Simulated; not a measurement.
# CdSn2: the cost of one run

Program: an electronic-structure code. Level of theory: DFT PBEsol, scalar-relativistic, plane waves, PAW. These are calculated values, not measurements.

1 further run of the same task is left out (set aside as unsound or not needed).

## Step 1: The structure to begin with

The structure is tetragonal, space group I4/mcm (No. 140). The conventional cell has a = 6.280 Å, b = 6.280 Å, c = 5.398 Å, α = 90.00°, β = 90.00°, γ = 90.00°. Co (site symmetry 422) has 2 Co at 2.70 Å and 8 Sn at 2.70 Å as nearest neighbours. Sn (site symmetry m2m) is surrounded by 4 Co at 2.70 Å and 3 Sn at 2.95 to 3.08 Å.

As a file:

```
CELL_PARAMETERS angstrom
-3.13979 3.13979 2.69876
3.13979 -3.13979 2.69876
3.13979 3.13979 -2.69876
ATOMIC_POSITIONS crystal
Co 0.25000 0.25000 0.00000
Co 0.75000 0.75000 0.00000
Sn 0.66633 0.16633 0.83266
Sn 0.16633 0.33367 0.50000
Sn 0.33367 0.83367 0.16734
Sn 0.83367 0.66633 0.50000
```

This cell was relaxed beforehand with the same method: volume 17.74 Å³/atom, gap on the mesh none (metal).

## Step 2: Swap Co → Cd

The start of CdSn2: fractional positions of relaxed CoSn2, cell scaled by 1.030, a guess from tabulated radii.

## Step 3: Probe: one point at the start (CdSn2)

The input, input.yaml:

```yaml
crystal:
  lattice:
    - [-3.2338257925, 3.2338257925, 2.7795896849]
    - [3.2338257925, -3.2338257925, 2.7795896849]
    - [3.2338257925, 3.2338257925, -2.7795896849]
  atoms:
    - { symbol: Cd, position: [0.25, 0.25, 0.0] }
    - { symbol: Cd, position: [0.75, 0.75, 0.0] }
    - { symbol: Sn, position: [0.6663276326, 0.1663276326, 0.8326552652] }
    - { symbol: Sn, position: [0.1663276326, 0.3336723674, 0.5] }
    - { symbol: Sn, position: [0.3336723674, 0.8336723674, 0.1673447348] }
    - { symbol: Sn, position: [0.8336723674, 0.6663276326, 0.5] }
basis:
  ecutwfc: 420
kpoints:
  mp_grid: { grid: [4, 4, 4] }
hamiltonian:
  xc: pbesol
scf:
  occupations: { method: gaussian, width: 0.1 }
output:
  forces: true
  stress: true
  eigenvalues: true
```

Run with:

```bash
dft run input.yaml --threads 1 --pin off --max-ram 2560MiB --backend cpu --events-out ev --progress --plain --runs-dir out
```

**Question.** How long does this run take on 1 thread of Intel Xeon 6975P-C (Granite Rapids), shared host, and how much memory does it need?

About 3.8 s, with a peak of 0.45 GiB.
